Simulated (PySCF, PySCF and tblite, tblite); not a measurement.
**C3H12B2NP: a path driven as rotation about a bond, and NMR exchange**

Aim: the barrier and rate of rotation about a bond in C3H12B2NP (`CNBCCBP`), and what it does to NMR lines.

Programs: PySCF 2.14.0 with density-fitted response routines of our own, and tblite 0.8.0. All values are computed, except where a source is named. Atoms count from 0 throughout.

## 1. The starting structure

19 atoms, charge 0, multiplicity 1; geometry from: force field or distance geometry start.

Bonds of the start (Å): B2–C3 1.58, B2–H11 1.19, B5–H16 1.18, B5–P6 1.94, C0–H7 1.10, C0–H8 1.11, C0–H9 1.13, C0–N1 1.45, C3–C4 1.52, C3–H12 1.13, C3–H13 1.11, C4–B5 1.59, C4–H14 1.12, C4–H15 1.12, N1–B2 1.55, N1–H10 1.04, P6–H17 1.46, P6–H18 1.46.

## 2. GFN2-xTB relaxation, start minimum

Job settings and geometry (Å):

```
{"job": {"xc": "GFN2-xTB", "basis": "xTB", "kind": "relax"}, "charge": 0, "multiplicity": 1}
C     -3.297000    -0.238600    -0.603700
N     -2.041300     0.467100    -0.415200
B     -1.273800    -0.154900     0.778100
C      0.157800    -0.786800     0.547100
C      1.160400     0.253200     0.075200
B      2.604400    -0.381600    -0.145700
P      4.071300     0.715800    -0.776800
H     -3.122600    -1.302000    -0.842700
H     -3.838700     0.218800    -1.458300
H     -3.959200    -0.155700     0.302800
H     -2.252700     1.452100    -0.152000
H     -1.776000    -0.164100     1.853100
H      0.494400    -1.224200     1.531900
H      0.070400    -1.614000    -0.193000
H      0.822800     0.690600    -0.900100
H      1.243200     1.076600     0.825100
H      2.801000    -1.524100     0.076700
H      4.744100     0.705600     0.513300
H      3.381700     1.975200    -0.541000
```

Started as:

```sh
> OMP_NUM_THREADS=1 python ens_run.py task.json out
```

This one command runs the whole study; its stages follow in the order run.

What it wrote:

```text
step      E/eV     max force
  0    -554.82380    1.857
  1    -555.02116    0.903
  2    -555.11091    0.546
  3    -555.13083    0.314
  4    -555.14438    0.225
  5    -555.14976    0.179
  6    -555.15846    0.194
  7    -555.16364    0.204
  8    -555.17011    0.198
  9    -555.17503    0.154
 10    -555.17965    0.161
 11    -555.18508    0.187
 12    -555.19421    0.224
 13    -555.20952    0.390
 14    -555.22966    0.936
 15    -555.25716    0.639
 16    -555.29361    1.344
 17    -555.33170    1.604
 18    -555.38115    1.460
 19    -555.46463    0.895
 20    -555.54772    0.803
 21    -555.62226    2.043
 22    -555.68611    0.646
 23    -555.73047    0.422
 24    -555.80229    1.257
 25    -555.83863    0.880
 26    -555.86211    0.742
 27    -555.90026    0.447
 28    -555.92288    0.509
 29    -555.98274    0.568
 30    -556.02313    0.555
 31    -556.05516    0.556
 32    -556.08170    0.487
 33    -556.11254    0.475
 34    -556.14463    0.394
 35    -556.17197    0.350
 36    -556.19160    0.340
 37    -556.20845    0.292
 38    -556.22701    0.335
 39    -556.24308    0.368
 40    -556.25485    0.333
 41    -556.26472    0.258
 42    -556.27344    0.193
 43    -556.27953    0.157
 44    -556.28696    0.169
 45    -556.29211    0.171
 46    -556.29786    0.164
 47    -556.30322    0.150
 48    -556.30696    0.140
 49    -556.30895    0.118
 50    -556.31064    0.093
 51    -556.31266    0.110
 52    -556.31480    0.105
 53    -556.31676    0.120
 54    -556.31865    0.126
 55    -556.32095    0.120
 56    -556.32382    0.120
 57    -556.32672    0.130
 58    -556.32907    0.118
 59    -556.33117    0.117
 60    -556.33372    0.120
 61    -556.33684    0.131
 62    -556.33991    0.142
 63    -556.34285    0.180
 64    -556.34585    0.177
 65    -556.34989    0.147
 66    -556.35381    0.131
 67    -556.35700    0.113
 68    -556.35921    0.152
 69    -556.36082    0.115
 70    -556.36243    0.121
 71    -556.36394    0.108
 72    -556.36578    0.152
 73    -556.36697    0.101
 74    -556.36905    0.090
 75    -556.37042    0.090
 76    -556.37123    0.054
 77    -556.37171    0.052
 78    -556.37212    0.062
 79    -556.37254    0.052
 80    -556.37298    0.040
 81    -556.37333    0.044
 82    -556.37361    0.049
 83    -556.37392    0.053
 84    -556.37431    0.057
 85    -556.37469    0.049
 86    -556.37496    0.034
 87    -556.37513    0.030
 88    -556.37529    0.027
 89    -556.37547    0.031
 90    -556.37565    0.035
 91    -556.37582    0.037
 92    -556.37598    0.031
 93    -556.37618    0.036
 94    -556.37645    0.044
 95    -556.37676    0.047
 96    -556.37702    0.038
 97    -556.37721    0.031
 98    -556.37736    0.039
 99    -556.37750    0.034
100    -556.37761    0.023
101    -556.37769    0.020
102    -556.37776    0.016
103    -556.37781    0.020
104    -556.37786    0.015
105    -556.37791    0.015
106    -556.37795    0.018
107    -556.37801    0.027
108    -556.37810    0.032
109    -556.37820    0.027
110    -556.37831    0.022
111    -556.37842    0.026
112    -556.37854    0.039
113    -556.37873    0.056
114    -556.37907    0.066
115    -556.37962    0.067
116    -556.38035    0.090
117    -556.38115    0.091
118    -556.38218    0.081
119    -556.38362    0.109
120    -556.38293    0.262
121    -556.38600    0.122
122    -556.38689    0.102
123    -556.38812    0.077
124    -556.38968    0.095
125    -556.39051    0.080
126    -556.39183    0.064
127    -556.39241    0.061
128    -556.39319    0.074
129    -556.39408    0.096
130    -556.39520    0.093
131    -556.39670    0.074
132    -556.39742    0.065
133    -556.39802    0.057
134    -556.39853    0.058
135    -556.39888    0.068
136    -556.39923    0.038
137    -556.39964    0.033
138    -556.39995    0.038
139    -556.40025    0.033
140    -556.40044    0.030
141    -556.40063    0.032
142    -556.40083    0.034
143    -556.40106    0.036
144    -556.40135    0.045
145    -556.40172    0.046
146    -556.40212    0.050
147    -556.40250    0.042
148    -556.40284    0.046
149    -556.40323    0.045
150    -556.40370    0.058
151    -556.40419    0.067
152    -556.40462    0.063
153    -556.40496    0.038
154    -556.40529    0.043
155    -556.40569    0.048
156    -556.40610    0.054
157    -556.40639    0.051
158    -556.40682    0.047
159    -556.40746    0.071
160    -556.40847    0.104
161    -556.40977    0.128
162    -556.41115    0.099
163    -556.41224    0.088
164    -556.41303    0.078
165    -556.41359    0.077
166    -556.41406    0.066
167    -556.41449    0.041
168    -556.41479    0.037
169    -556.41501    0.029
170    -556.41515    0.027
171    -556.41526    0.034
172    -556.41534    0.024
173    -556.41541    0.021
174    -556.41548    0.021
175    -556.41555    0.023
176    -556.41562    0.022
177    -556.41568    0.015
178    -556.41573    0.017
179    -556.41578    0.020
180    -556.41585    0.024
181    -556.41591    0.022
182    -556.41597    0.016
183    -556.41602    0.017
184    -556.41607    0.021
185    -556.41614    0.028
186    -556.41623    0.029
187    -556.41633    0.024
188    -556.41643    0.028
189    -556.41652    0.025
190    -556.41659    0.018
191    -556.41665    0.021
192    -556.41670    0.020
193    -556.41674    0.014
194    -556.41679    0.012
195    -556.41682    0.011
196    -556.41686    0.015
197    -556.41689    0.014
198    -556.41691    0.012
199    -556.41692    0.009
200    -556.41694    0.009
201    -556.41696    0.011
202    -556.41698    0.012
203    -556.41700    0.010
204    -556.41702    0.010
205    -556.41704    0.011
206    -556.41707    0.011
207    -556.41710    0.013
208    -556.41712    0.010
209    -556.41714    0.009
210    -556.41715    0.010
211    -556.41717    0.012
212    -556.41719    0.011
213    -556.41721    0.009
214    -556.41722    0.007
215    -556.41722    0.006
216    -556.41723    0.005
217    -556.41723    0.004
218    -556.41724    0.005
219    -556.41724    0.005
220    -556.41724    0.006
221    -556.41725    0.006
222    -556.41726    0.005
223    -556.41726    0.004
224    -556.41726    0.004
225    -556.41726    0.004
226    -556.41727    0.005
227    -556.41727    0.006
228    -556.41728    0.005
229    -556.41728    0.005
230    -556.41729    0.004
231    -556.41729    0.006
232    -556.41730    0.006
233    -556.41730    0.005
234    -556.41731    0.008
235    -556.41732    0.010
236    -556.41733    0.011
237    -556.41735    0.009
238    -556.41737    0.011
239    -556.41739    0.014
240    -556.41743    0.016
241    -556.41749    0.022
242    -556.41757    0.026
243    -556.41767    0.028
244    -556.41778    0.024
245    -556.41789    0.026
246    -556.41804    0.031
247    -556.41829    0.033
248    -556.41865    0.049
249    -556.41910    0.063
250    -556.41810    0.123
251    -556.41966    0.127
252    -556.41993    0.037
253    -556.42069    0.048
254    -556.42138    0.100
255    -556.42228    0.065
256    -556.42482    0.071
257    -556.42563    0.068
258    -556.42647    0.121
259    -556.42809    0.079
260    -556.43004    0.137
261    -556.42865    0.208
262    -556.43229    0.137
263    -556.43301    0.100
264    -556.43417    0.089
265    -556.43646    0.093
266    -556.43711    0.080
267    -556.43800    0.060
268    -556.43843    0.051
269    -556.43867    0.061
270    -556.43895    0.071
271    -556.43921    0.041
272    -556.43954    0.026
273    -556.43972    0.034
274    -556.43993    0.028
275    -556.44012    0.034
276    -556.44030    0.037
277    -556.44046    0.029
278    -556.44057    0.019
279    -556.44066    0.020
280    -556.44075    0.021
281    -556.44083    0.026
282    -556.44091    0.024
283    -556.44098    0.023
284    -556.44106    0.018
285    -556.44112    0.017
286    -556.44118    0.016
287    -556.44122    0.016
288    -556.44125    0.014
289    -556.44127    0.012
290    -556.44129    0.011
291    -556.44131    0.011
292    -556.44134    0.011
293    -556.44135    0.011
294    -556.44137    0.009
295    -556.44138    0.008
296    -556.44140    0.009
297    -556.44141    0.007
298    -556.44141    0.005
299    -556.44142    0.005
300    -556.44142    0.005
301    -556.44143    0.006
302    -556.44143    0.005
303    -556.44143    0.004
304    -556.44144    0.003
305    -556.44144    0.003
```

It took 8.2 s on 1 thread of Intel Xeon at 2.50GHz, shared host.

The energy fell by 1.618 eV, and the atoms moved 1.05 Å (root mean square).

## 3. Relaxed scan, rotation

Job settings and geometry (Å):

```
{"job": {"xc": "GFN2-xTB", "basis": "xTB", "coordinate": [["t", [3, 2, 1, 0], 0.25], ["t", [3, 2, 1, 10], 0.25], ["t", [11, 2, 1, 0], 0.25], ["t", [11, 2, 1, 10], 0.25]], "kind": "drive"}, "charge": 0, "multiplicity": 1}
C     -3.371901     0.166006    -0.348914
N     -1.938087     0.012262    -0.274490
B     -1.184235    -0.386688     0.804928
C      0.401850    -0.505472     0.710569
C      1.033743    -0.131303    -0.654841
B      2.586276    -0.314475    -0.482835
P      3.677035     1.147336    -0.061389
H     -3.796497    -0.496612    -1.108851
H     -3.641183     1.195324    -0.603324
H     -3.811737    -0.081555     0.614561
H     -1.489584     0.237515    -1.152037
H     -1.725952    -0.642841     1.814676
H      0.850606     0.123253     1.486888
H      0.698490    -1.527689     0.963225
H      0.605228    -0.784670    -1.418018
H      0.745427     0.896444    -0.892454
H      3.091914    -1.359924    -0.647987
H      4.430659     0.604513     0.960817
H      2.828144     1.857827     0.764337
```

What it wrote:

```text
point  coordinate     E/eV
  0    103.900     -556.38642
  1    118.000     -556.22568
  2    132.200     -555.97154
  3    147.000     -555.68015
  4    162.700     -555.36406
  5    179.100     -555.17011
  6    197.200     -555.30208
  7    212.700     -555.61772
  8    227.300     -555.90965
  9    241.800     -556.16926
 10    255.900     -556.32145
 11    269.900     -556.37105
```

Run time: 11 s. Hardware: 1 thread of Intel Xeon at 2.50GHz, shared host.

The highest point is number 5, 28.0 kcal/mol above the first.

## 4. Nudged elastic band, leg 1

The job, as its differences from that of step 3:

```diff
@@ -1,2 +1,2 @@
-{"job": {"xc": "GFN2-xTB", "basis": "xTB", "coordinate": [["t", [3, 2, 1, 0], 0.25], ["t", [3, 2, 1, 10], 0.25], ["t", [11, 2, 1, 0], 0.25], ["t", [11, 2, 1, 10], 0.25]], "kind": "drive"}, "charge": 0, "multiplicity": 1}
+{"job": {"xc": "GFN2-xTB", "basis": "xTB", "kind": "neb"}, "charge": 0, "multiplicity": 1}
 C     -3.371901     0.166006    -0.348914
```

What it wrote:

```text
image   E - E0 / eV
  0       0.0000
  1       0.0465
  2       0.4327
  3       1.2655
  4       0.3230
  5       0.0851
  6       0.0524
```

Wall time 19 s (1 thread of Intel Xeon at 2.50GHz, shared host); peak memory 0.19 GiB.

The run did not converge, so its numbers are no properties of the molecule.

## 5. Saddle search, leg 1

Job settings and geometry (Å):

```
{"job": {"xc": "GFN2-xTB", "basis": "xTB", "kind": "saddle"}, "charge": 0, "multiplicity": 1}
C     -2.938853     0.642590    -0.281047
N     -1.966166    -0.408714    -0.587323
B     -1.207532    -0.922826     0.545566
C      0.355629    -0.708249     0.617914
C      1.032022    -0.281395    -0.708725
B      2.581967    -0.150178    -0.459679
P      3.335918     1.491836     0.024775
H     -3.951388     0.368344    -0.582912
H     -2.659598     1.554784    -0.816720
H     -2.954718     0.873850     0.786925
H     -2.400236    -1.121795    -1.153764
H     -1.744789    -1.473579     1.446988
H      0.528378     0.074955     1.366217
H      0.859550    -1.593446     1.016966
H      0.785330    -1.030844    -1.461639
H      0.562766     0.651711    -1.025021
H      3.301900    -1.063417    -0.620103
H      4.149014     1.093950     1.068757
H      2.330807     2.002423     0.822823
```

What it wrote:

```text
step      E/eV     max force
  0    -555.17011   0.1884
  1    -555.15784   0.1630
  2    -555.15686   0.1363
  3    -555.16111   0.1570
  4    -555.16637   0.2190
  5    -555.17250   0.3101
  6    -555.18581   0.2663
  7    -555.19625   0.3192
  8    -555.20895   0.1470
  9    -555.21008   0.5005
 10    -555.21408   0.0743
 11    -555.21903   0.0630
 12    -555.22513   0.1149
 13    -555.22174   0.0519
 14    -555.22529   0.0588
 15    -555.22879   0.0672
 16    -555.23221   0.0561
 17    -555.23626   0.0826
 18    -555.24008   0.0993
 19    -555.24332   0.0348
 20    -555.24154   0.3270
 21    -555.24474   0.0333
 22    -555.24622   0.0613
 23    -555.24725   0.0445
 24    -555.24779   0.0843
 25    -555.24771   0.0100
 26    -555.24807   0.0164
 27    -555.24822   0.0236
 28    -555.24830   0.0131
 29    -555.24828   0.0502
 30    -555.24833   0.0045
 31    -555.24838   0.0022
lowest wavenumbers (cm-1): -401.7 6.7 46.8 80.3 120.2 159.6
```

It took 28 s on 1 thread of Intel Xeon at 2.50GHz, shared host; peak memory 0.19 GiB.

Point group C1; 1 imaginary mode, 402i cm⁻¹, carried by H11, H10, C0, N1. Steps downhill from it reached both ends.

## 6. Saddle search, other pyramid

Job settings and geometry (Å):

```
{"job": {"xc": "GFN2-xTB", "basis": "xTB", "kind": "saddle"}, "charge": 0, "multiplicity": 1}
C     -1.817787    -1.226200    -1.737061
N     -1.983138    -0.474362    -0.501023
B     -1.189360    -0.904669     0.647853
C      0.382660    -0.773521     0.622133
C      0.996464    -0.309771    -0.721754
B      2.544903    -0.132348    -0.500908
P      3.257950     1.549216    -0.094898
H     -2.496654    -0.830805    -2.493168
H     -2.081092    -2.266347    -1.547539
H     -0.792467    -1.202603    -2.137690
H     -1.828265     0.509792    -0.695803
H     -1.704098    -1.332132     1.626768
H      0.667048    -0.064275     1.409727
H      0.843417    -1.719002     0.924301
H      0.746117    -1.059627    -1.472909
H      0.488594     0.611491    -1.012227
H      3.282969    -1.036922    -0.618285
H      4.080503     1.221942     0.965971
H      2.240205     2.070244     0.680770
```

What it wrote:

```text
step      E/eV     max force
  0    -555.05165   0.5086
  1    -555.12359   0.3420
  2    -555.17205   0.2305
  3    -555.20045   0.1555
  4    -555.20853   0.1223
  5    -555.20668   0.2157
  6    -555.21092   0.0630
  7    -555.21222   0.0364
  8    -555.21276   0.0201
  9    -555.21293   0.0347
 10    -555.21218   0.1371
 11    -555.21306   0.0030
lowest wavenumbers (cm-1): -505.9 16.0 51.8 87.5 119.4 158.1
```

Wall time 17 s (1 thread of Intel Xeon at 2.50GHz, shared host); peak memory 0.2 GiB.

Point group C1; 1 imaginary mode, 506i cm⁻¹, carried by H10, H11. It was not shown to link both ends.

(Continued in part 2 of 3.)
